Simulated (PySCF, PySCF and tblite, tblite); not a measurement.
# C₃H₄F₃NO: a path driven as rotation about a bond, and NMR exchange

Aim: the barrier and rate of rotation about a bond in C₃H₄F₃NO (`CNC(=O)C(F)(F)F`), and what it does to NMR lines.

Programs: PySCF 2.14.0 with density-fitted response routines of our own, and tblite 0.8.0. All values are computed, except where a source is named. Atoms count from 0 throughout.

### 1 The molecule as given

12 atoms, charge 0, multiplicity 1; geometry from: force field or distance geometry start.

Bonds of the start (Å): C0–H10 1.10, C0–H8 1.09, C0–H9 1.10, C0–N1 1.43, C2–C4 1.53, C2–O3 1.22, C4–F5 1.36, C4–F6 1.38, C4–F7 1.36, N1–C2 1.41, N1–H11 1.01.

### 2 GFN2-xTB relaxation, start minimum

Job settings and geometry (Å):

```
{"job": {"xc": "GFN2-xTB", "basis": "xTB", "kind": "relax"}, "charge": 0, "multiplicity": 1}
C     -1.927800    -0.071700    -0.152800
N     -0.536500     0.093900    -0.438600
C      0.431200    -0.009900     0.586000
O      0.101600    -0.131400     1.756500
C      1.885500     0.082300     0.105000
F      2.494200     1.231900     0.491100
F      1.969300     0.062800    -1.270900
F      2.660300    -0.943200     0.545900
H     -2.146900    -1.137400    -0.035300
H     -2.508600     0.333900    -0.988700
H     -2.207200     0.457000     0.765600
H     -0.214000     0.031200    -1.389600
```

On the command line:

```console
$ OMP_NUM_THREADS=1 python ens_run.py task.json out
```

One launch serves the whole session.

What it wrote:

```text
step      E/eV     max force
  0    -806.69828    3.047
  1    -806.86073    0.832
  2    -806.87188    0.696
  3    -806.88048    0.340
  4    -806.88660    0.196
  5    -806.89204    0.227
  6    -806.89636    0.187
  7    -806.90014    0.145
  8    -806.90159    0.113
  9    -806.90221    0.090
 10    -806.90272    0.073
 11    -806.90334    0.059
 12    -806.90391    0.058
 13    -806.90442    0.057
 14    -806.90490    0.057
 15    -806.90533    0.049
 16    -806.90566    0.037
 17    -806.90590    0.041
 18    -806.90612    0.037
 19    -806.90634    0.041
 20    -806.90655    0.044
 21    -806.90678    0.044
 22    -806.90710    0.053
 23    -806.90769    0.074
 24    -806.90873    0.101
 25    -806.91015    0.110
 26    -806.91167    0.152
 27    -806.91359    0.156
 28    -806.91521    0.119
 29    -806.91662    0.097
 30    -806.91783    0.093
 31    -806.91853    0.100
 32    -806.91927    0.084
 33    -806.91974    0.056
 34    -806.92028    0.058
 35    -806.92074    0.064
 36    -806.92143    0.088
 37    -806.92198    0.071
 38    -806.92256    0.077
 39    -806.92336    0.094
 40    -806.92451    0.138
 41    -806.92536    0.179
 42    -806.92686    0.089
 43    -806.92756    0.056
 44    -806.92803    0.052
 45    -806.92822    0.060
 46    -806.92860    0.038
 47    -806.92886    0.038
 48    -806.92910    0.045
 49    -806.92930    0.046
 50    -806.92954    0.041
 51    -806.92982    0.036
 52    -806.93010    0.039
 53    -806.93031    0.037
 54    -806.93045    0.030
 55    -806.93057    0.029
 56    -806.93073    0.033
 57    -806.93095    0.036
 58    -806.93121    0.044
 59    -806.93146    0.040
 60    -806.93163    0.034
 61    -806.93176    0.022
 62    -806.93186    0.019
 63    -806.93190    0.011
 64    -806.93191    0.009
 65    -806.93192    0.010
 66    -806.93194    0.011
 67    -806.93196    0.015
 68    -806.93198    0.013
 69    -806.93199    0.005
 70    -806.93199    0.005
 71    -806.93199    0.004
 72    -806.93200    0.004
 73    -806.93200    0.004
 74    -806.93200    0.004
 75    -806.93200    0.004
 76    -806.93200    0.004
 77    -806.93200    0.004
 78    -806.93201    0.003
 79    -806.93201    0.002
 80    -806.87205    1.723
 81    -806.92076    0.524
 82    -806.92875    0.212
 83    -806.93238    0.099
 84    -806.93286    0.085
 85    -806.93329    0.086
 86    -806.93360    0.051
 87    -806.93380    0.029
 88    -806.93385    0.025
 89    -806.93392    0.020
 90    -806.93397    0.017
 91    -806.93399    0.018
 92    -806.93401    0.016
 93    -806.93403    0.013
 94    -806.93405    0.012
 95    -806.93407    0.011
 96    -806.93408    0.012
 97    -806.93410    0.012
 98    -806.93412    0.012
 99    -806.93413    0.011
100    -806.93415    0.013
101    -806.93418    0.021
102    -806.93422    0.022
103    -806.93427    0.020
104    -806.93431    0.023
105    -806.93435    0.030
106    -806.93441    0.039
107    -806.93449    0.045
108    -806.93461    0.044
109    -806.93475    0.033
110    -806.93489    0.031
111    -806.93504    0.037
112    -806.93520    0.043
113    -806.93536    0.038
114    -806.93554    0.035
115    -806.93578    0.050
116    -806.93606    0.053
117    -806.93640    0.079
118    -806.93674    0.066
119    -806.93477    0.319
120    -806.93739    0.066
121    -806.93780    0.057
122    -806.92406    0.654
123    -806.93861    0.043
124    -806.93898    0.036
125    -806.93774    0.257
126    -806.93966    0.032
127    -806.93998    0.029
128    -806.94001    0.143
129    -806.94040    0.052
130    -806.94054    0.053
131    -806.94123    0.106
132    -806.94158    0.031
133    -806.94178    0.030
134    -806.94195    0.027
135    -806.94209    0.025
136    -806.94219    0.028
137    -806.94227    0.029
138    -806.94236    0.033
139    -806.94248    0.035
140    -806.94265    0.030
141    -806.94285    0.043
142    -806.94304    0.026
143    -806.94318    0.028
144    -806.94332    0.027
145    -806.94348    0.032
146    -806.94376    0.035
147    -806.94401    0.028
148    -806.94424    0.052
149    -806.94369    0.141
150    -806.94446    0.078
151    -806.94456    0.024
152    -806.94478    0.032
153    -806.94490    0.036
154    -806.94516    0.042
155    -806.94541    0.040
156    -806.94573    0.044
157    -806.94593    0.068
158    -806.94610    0.045
159    -806.94624    0.035
160    -806.94640    0.020
161    -806.94645    0.023
162    -806.94650    0.027
163    -806.94657    0.030
164    -806.94671    0.037
165    -806.94692    0.039
166    -806.94719    0.035
167    -806.94744    0.038
168    -806.94761    0.030
169    -806.94772    0.026
170    -806.94783    0.024
171    -806.94792    0.025
172    -806.94799    0.024
173    -806.94804    0.023
174    -806.94807    0.019
175    -806.94811    0.018
176    -806.94815    0.014
177    -806.94819    0.013
178    -806.94823    0.018
179    -806.94828    0.022
180    -806.94834    0.025
181    -806.94843    0.026
182    -806.94852    0.020
183    -806.94857    0.024
184    -806.94862    0.019
185    -806.94867    0.011
186    -806.94870    0.007
187    -806.94870    0.006
188    -806.94871    0.003
189    -806.94871    0.002
```

The energy fell by 0.250 eV, and the atoms moved 0.65 Å (root mean square).

### 3 Relaxed scan, rotation

Job settings and geometry (Å):

```
{"job": {"xc": "GFN2-xTB", "basis": "xTB", "coordinate": [["t", [3, 2, 1, 0], 0.25], ["t", [3, 2, 1, 11], 0.25], ["t", [4, 2, 1, 0], 0.25], ["t", [4, 2, 1, 11], 0.25]], "kind": "drive"}, "charge": 0, "multiplicity": 1}
C     -1.913588     0.087793    -0.173640
N     -0.486476     0.171085    -0.381516
C      0.392981    -0.121368     0.584260
O      0.146869    -0.476674     1.707115
C      1.855214     0.055033     0.077488
F      2.069296     1.315871    -0.346204
F      2.095478    -0.737405    -0.985233
F      2.762866    -0.220960     1.001134
H     -2.354686    -0.633748    -0.861655
H     -2.375828     1.063119    -0.327045
H     -2.080955    -0.236848     0.851343
H     -0.161365     0.461358    -1.291913
```

What it wrote:

```text
point  coordinate     E/eV
  0    104.000     -806.89987
  1    118.300     -806.75943
  2    132.700     -806.53739
  3    147.600     -806.26932
  4    163.300     -806.02562
  5    179.900     -805.98273
  6    196.300     -806.06515
  7    212.000     -806.27863
  8    226.700     -806.49337
  9    241.500     -806.72689
 10    255.700     -806.84652
 11    270.000     -806.88428
```

The highest point is number 5, 21.1 kcal/mol above the first.

### 4 Nudged elastic band, leg 1

Changed since step 3:

```diff
@@ -1,2 +1,2 @@
-{"job": {"xc": "GFN2-xTB", "basis": "xTB", "coordinate": [["t", [3, 2, 1, 0], 0.25], ["t", [3, 2, 1, 11], 0.25], ["t", [4, 2, 1, 0], 0.25], ["t", [4, 2, 1, 11], 0.25]], "kind": "drive"}, "charge": 0, "multiplicity": 1}
+{"job": {"xc": "GFN2-xTB", "basis": "xTB", "kind": "neb"}, "charge": 0, "multiplicity": 1}
 C     -1.913588     0.087793    -0.173640
```

What it wrote:

```text
image   E - E0 / eV
  0       0.0000
  1       0.2566
  2       0.9842
  3       0.7065
  4       0.2769
  5       0.1047
  6       0.0555
```

The highest point is number 2, 22.7 kcal/mol above the first.

### 5 Saddle search, leg 1

Job settings and geometry (Å):

```
{"job": {"xc": "GFN2-xTB", "basis": "xTB", "kind": "saddle"}, "charge": 0, "multiplicity": 1}
C     -1.717794     0.270637    -0.191280
N     -0.480252    -0.406677    -0.604330
C      0.443675    -0.525772     0.450798
O      0.298361    -1.084675     1.493303
C      1.757446     0.244330     0.112474
F      1.501063     1.550871    -0.035919
F      2.296774    -0.190397    -1.032265
F      2.679971     0.121039     1.066012
H     -2.501072     0.030454    -0.903545
H     -1.533338     1.344193    -0.215403
H     -2.039870    -0.018472     0.813544
H     -0.704964    -1.335531    -0.953390
```

What it wrote:

```text
step      E/eV     max force
  0    -805.96448   0.0410
  1    -805.97315   0.1318
  2    -805.96899   0.0327
  3    -805.97419   0.0664
  4    -805.97096   0.0334
  5    -805.97380   0.0309
  6    -805.97685   0.0359
  7    -805.97953   0.0664
  8    -805.98124   0.0625
  9    -805.98192   0.1441
 10    -805.98223   0.0147
 11    -805.98283   0.0187
 12    -805.98289   0.0087
 13    -805.98290   0.0010
lowest wavenumbers (cm-1): -251.8 31.6 144.0 161.7 198.3 249.9
```

Point group C1; 1 imaginary mode, 252i cm⁻¹, carried by H11, C0, N1, O3. Steps downhill from it reached both ends.

### 6 Saddle search, other pyramid

Job settings and geometry (Å):

```
{"job": {"xc": "GFN2-xTB", "basis": "xTB", "kind": "saddle"}, "charge": 0, "multiplicity": 1}
C      0.000872    -1.070933    -1.804956
N     -0.485493    -0.434382    -0.574842
C      0.449121    -0.505479     0.475166
O      0.324895    -1.028334     1.538598
C      1.754784     0.255207     0.082676
F      1.494044     1.547628    -0.152277
F      2.288418    -0.254787    -1.034050
F      2.684550     0.199129     1.035517
H     -0.760514    -0.938792    -2.568684
H      0.124059    -2.134955    -1.610433
H      0.951071    -0.655607    -2.155304
H     -0.695300     0.542411    -0.771660
```

What it wrote:

```text
step      E/eV     max force
  0    -805.58353   1.5218
  1    -805.79211   0.8033
  2    -805.86638   0.6103
  3    -805.90173   0.5968
  4    -805.91204   0.4970
  5    -805.92798   0.5502
  6    -805.94645   0.1657
  7    -805.94799   0.1777
  8    -805.95000   0.0604
  9    -805.94879   0.2827
 10    -805.95102   0.0492
 11    -805.95142   0.0499
 12    -805.95150   0.0112
 13    -805.95151   0.0014
lowest wavenumbers (cm-1): -216.3 47.4 154.3 177.0 218.2 235.2
```

Point group C1; 1 imaginary mode, 216i cm⁻¹, carried by C0, H11, O3, N1. Steps downhill from it reached both ends.

### 7 Shieldings, start: PBE0/pcSseg-1 in dichloromethane

Job settings and geometry (Å):

```
{"job": {"kind": "nmr", "xc": "PBE0", "basis": "pcSseg-1", "solvent": "dichloromethane", "pop": false}, "charge": 0, "multiplicity": 1}
C     -1.913588     0.087793    -0.173640
N     -0.486476     0.171085    -0.381516
C      0.392981    -0.121368     0.584260
O      0.146869    -0.476674     1.707115
C      1.855214     0.055033     0.077488
F      2.069296     1.315871    -0.346204
F      2.095478    -0.737405    -0.985233
F      2.762866    -0.220960     1.001134
H     -2.354686    -0.633748    -0.861655
H     -2.375828     1.063119    -0.327045
H     -2.080955    -0.236848     0.851343
H     -0.161365     0.461358    -1.291913
```

What it wrote:

```text
coarse grid: 11144 points
cycle   1  E = -545.3396986033  dE =  1.447e+00  |g| = 1.173e+00  |ddm| = 3.059e+00
cycle   2  E = -544.7043300916  dE =  6.354e-01  |g| = 2.230e+00  |ddm| = 2.183e+00
cycle   3  E = -545.5707333250  dE = -8.664e-01  |g| = 2.583e-01  |ddm| = 1.643e+00
cycle   4  E = -545.5806236512  dE = -9.890e-03  |g| = 1.210e-01  |ddm| = 2.296e-01
cycle   5  E = -545.5831335209  dE = -2.510e-03  |g| = 1.871e-02  |ddm| = 7.816e-02
cycle   6  E = -545.5832008824  dE = -6.736e-05  |g| = 6.746e-03  |ddm| = 1.519e-02
cycle   7  E = -545.5832094798  dE = -8.597e-06  |g| = 1.511e-03  |ddm| = 3.769e-03
final grid: 112128 points
cycle   8  E = -545.6568346459  dE = -3.062e-05  |g| = 1.165e-02  |ddm| = 2.179e-02
cycle   9  E = -545.6567691744  dE =  6.547e-05  |g| = 2.222e-02  |ddm| = 2.148e-02
cycle  10  E = -545.6568597694  dE = -9.059e-05  |g| = 1.456e-03  |ddm| = 1.475e-02
cycle  11  E = -545.6568601926  dE = -4.232e-07  |g| = 2.739e-04  |ddm| = 9.822e-04
cycle  12  E = -545.6568602015  dE = -8.978e-09  |g| = 1.245e-04  |ddm| = 1.849e-04
cycle  13  E = -545.6568602040  dE = -2.412e-09  |g| = 2.578e-05  |ddm| = 7.423e-05
cycle  14  E = -545.6568602041  dE = -1.280e-10  |g| = 6.850e-06  |ddm| = 2.134e-05
converged SCF energy = -545.6568602041

GIAO shielding tensors (ppm)
atom      isotropic    diamagn.    paramagn.     s11        s22        s33       span
  0 C      159.859     244.461     -84.602    131.441    161.264    186.872     55.432
  1 N      140.330     329.866    -189.537     36.852    182.342    201.796    164.944
  2 C       26.050     248.657    -222.607    -64.621     59.378     83.394    148.015
  3 O      -18.583     401.272    -419.856   -288.601   -143.725    376.576    665.176
  4 C       60.389     244.282    -183.893     48.889     54.811     77.466     28.577
  5 F      254.943     473.953    -219.010    170.325    243.976    350.527    180.202
  6 F      254.888     474.219    -219.331    170.274    243.904    350.486    180.212
  7 F      276.761     467.923    -191.162    200.251    286.431    343.600    143.349
  8 H       28.826      27.929       0.897     23.433     26.939     36.106     12.673
  9 H       28.827      27.802       1.026     23.434     26.939     36.108     12.674
 10 H       27.646      29.047      -1.401     23.166     27.770     32.003      8.836
 11 H       25.821      34.239      -8.417     18.983     28.903     29.578     10.595
```

It took 14 s on 1 thread of Arm Neoverse V1, shared host; peak memory 0.8 GiB.

Key values: HOMO -7.95 eV, LUMO -0.20 eV; dipole 5.06 D.

### 8 Shieldings, saddle of leg 1: PBE0/pcSseg-1 in dichloromethane

Job settings and geometry (Å):

```
{"job": {"kind": "nmr", "xc": "PBE0", "basis": "pcSseg-1", "solvent": "dichloromethane", "pop": false}, "charge": 0, "multiplicity": 1}
C     -1.718965     0.259002    -0.184075
N     -0.485493    -0.434382    -0.574842
C      0.449121    -0.505479     0.475166
O      0.324895    -1.028334     1.538598
C      1.754784     0.255207     0.082676
F      1.494044     1.547628    -0.152277
F      2.288418    -0.254787    -1.034050
F      2.684550     0.199129     1.035517
H     -2.394515     0.236170    -1.034698
H     -1.469422     1.294670     0.040151
H     -2.206192    -0.191543     0.686405
H     -0.721224    -1.377282    -0.878569
```

What it wrote:

```text
coarse grid: 11144 points
cycle   1  E = -545.3061074587  dE =  1.385e+00  |g| = 1.157e+00  |ddm| = 3.052e+00
cycle   2  E = -544.7272284355  dE =  5.789e-01  |g| = 2.175e+00  |ddm| = 1.863e+00
cycle   3  E = -545.5367255254  dE = -8.095e-01  |g| = 2.239e-01  |ddm| = 1.358e+00
cycle   4  E = -545.5438319877  dE = -7.106e-03  |g| = 1.143e-01  |ddm| = 1.968e-01
cycle   5  E = -545.5460184875  dE = -2.186e-03  |g| = 1.236e-02  |ddm| = 6.859e-02
cycle   6  E = -545.5460468767  dE = -2.839e-05  |g| = 4.193e-03  |ddm| = 1.089e-02
cycle   7  E = -545.5460501808  dE = -3.304e-06  |g| = 1.074e-03  |ddm| = 3.218e-03
final grid: 112128 points
cycle   8  E = -545.6208936590  dE = -2.482e-05  |g| = 1.330e-02  |ddm| = 2.155e-02
cycle   9  E = -545.6208154556  dE =  7.820e-05  |g| = 2.474e-02  |ddm| = 2.213e-02
cycle  10  E = -545.6209264147  dE = -1.110e-04  |g| = 2.018e-03  |ddm| = 1.475e-02
cycle  11  E = -545.6209272320  dE = -8.172e-07  |g| = 1.928e-04  |ddm| = 1.270e-03
cycle  12  E = -545.6209272362  dE = -4.181e-09  |g| = 1.068e-04  |ddm| = 1.576e-04
cycle  13  E = -545.6209272379  dE = -1.771e-09  |g| = 2.244e-05  |ddm| = 6.417e-05
cycle  14  E = -545.6209272380  dE = -9.163e-11  |g| = 5.091e-06  |ddm| = 1.748e-05
converged SCF energy = -545.6209272380

GIAO shielding tensors (ppm)
atom      isotropic    diamagn.    paramagn.     s11        s22        s33       span
  0 C      150.113     245.149     -95.036    121.428    142.848    186.063     64.634
  1 N      195.337     325.228    -129.890    140.656    194.182    251.174    110.518
  2 C       -3.439     249.404    -252.843   -108.445     26.014     72.114    180.559
  3 O     -267.190     400.486    -667.677   -689.970   -451.697    340.096   1030.066
  4 C       62.089     243.077    -180.988     48.803     59.366     78.098     29.295
  5 F      263.901     474.306    -210.405    181.239    252.285    358.178    176.939
  6 F      261.598     472.325    -210.727    179.098    254.219    351.477    172.379
  7 F      275.435     468.478    -193.044    194.096    281.694    350.514    156.418
  8 H       28.662      28.231       0.432     24.729     26.339     34.920     10.191
  9 H       28.923      29.535      -0.612     24.010     28.338     34.421     10.411
 10 H       28.657      28.978      -0.322     23.807     27.089     35.074     11.267
 11 H       29.434      31.983      -2.549     22.345     27.211     38.747     16.402
```

Wall time 14 s (1 thread of Arm Neoverse V1, shared host); peak memory 0.81 GiB.

In short: HOMO -7.70 eV, LUMO -1.74 eV; dipole 3.42 D.

### 9 Shieldings, end: PBE0/pcSseg-1 in dichloromethane

Job settings and geometry (Å):

```
{"job": {"kind": "nmr", "xc": "PBE0", "basis": "pcSseg-1", "solvent": "dichloromethane", "pop": false}, "charge": 0, "multiplicity": 1}
C     -1.404919     0.435533    -0.498962
N     -0.692180    -0.742251    -0.055544
C      0.573709    -0.846312     0.364668
O      1.080703    -1.861316     0.772947
C      1.406938     0.466479     0.283979
F      0.824789     1.479829     0.950255
F      1.567233     0.886730    -0.984513
F      2.617832     0.300940     0.799959
H     -2.278006     0.117333    -1.063287
H     -0.781568     1.048920    -1.146721
H     -1.732429     1.040337     0.350221
H     -1.228452    -1.594532     0.041618
```

What it wrote:

```text
coarse grid: 11144 points
cycle   1  E = -545.3330985644  dE =  1.451e+00  |g| = 1.176e+00  |ddm| = 3.052e+00
cycle   2  E = -544.6770253758  dE =  6.561e-01  |g| = 2.253e+00  |ddm| = 2.283e+00
cycle   3  E = -545.5639647474  dE = -8.869e-01  |g| = 2.709e-01  |ddm| = 1.741e+00
cycle   4  E = -545.5751656114  dE = -1.120e-02  |g| = 1.225e-01  |ddm| = 2.413e-01
cycle   5  E = -545.5777230867  dE = -2.557e-03  |g| = 2.076e-02  |ddm| = 8.044e-02
cycle   6  E = -545.5778096660  dE = -8.658e-05  |g| = 6.512e-03  |ddm| = 1.616e-02
cycle   7  E = -545.5778173492  dE = -7.683e-06  |g| = 1.766e-03  |ddm| = 3.630e-03
final grid: 112128 points
cycle   8  E = -545.6520561876  dE = -2.878e-05  |g| = 1.253e-02  |ddm| = 2.547e-02
cycle   9  E = -545.6519770329  dE =  7.915e-05  |g| = 2.429e-02  |ddm| = 2.373e-02
cycle  10  E = -545.6520851771  dE = -1.081e-04  |g| = 1.472e-03  |ddm| = 1.637e-02
cycle  11  E = -545.6520856068  dE = -4.297e-07  |g| = 3.111e-04  |ddm| = 9.781e-04
cycle  12  E = -545.6520856202  dE = -1.342e-08  |g| = 1.229e-04  |ddm| = 2.107e-04
cycle  13  E = -545.6520856228  dE = -2.563e-09  |g| = 3.149e-05  |ddm| = 8.201e-05
cycle  14  E = -545.6520856230  dE = -1.983e-10  |g| = 6.657e-06  |ddm| = 2.445e-05
converged SCF energy = -545.6520856230

GIAO shielding tensors (ppm)
atom      isotropic    diamagn.    paramagn.     s11        s22        s33       span
  0 C      156.569     245.981     -89.412    136.942    147.336    185.429     48.487
  1 N      142.354     328.280    -185.926     35.980    167.357    223.725    187.744
  2 C       24.558     246.274    -221.716    -64.983     56.292     82.364    147.346
  3 O      -38.572     398.241    -436.813   -280.146   -168.828    333.257    613.403
  4 C       60.970     243.506    -182.536     47.900     55.503     79.506     31.606
  5 F      255.323     475.240    -219.917    170.064    256.980    338.925    168.862
  6 F      256.639     474.301    -217.662    172.733    249.200    347.983    175.250
  7 F      268.254     468.013    -199.759    190.682    272.407    341.672    150.990
  8 H       28.557      27.869       0.688     23.954     26.490     35.227     11.273
  9 H       28.083      29.786      -1.703     23.434     29.128     31.688      8.254
 10 H       28.340      29.028      -0.688     24.199     26.313     34.507     10.308
 11 H       26.236      31.859      -5.624     19.913     25.186     33.608     13.695
```

Run time: 14 s. Hardware: 1 thread of Arm Neoverse V1, shared host; peak memory 0.85 GiB.

In short: HOMO -7.87 eV, LUMO -0.34 eV; dipole 5.38 D.

(Continued in part 2 of 2.)
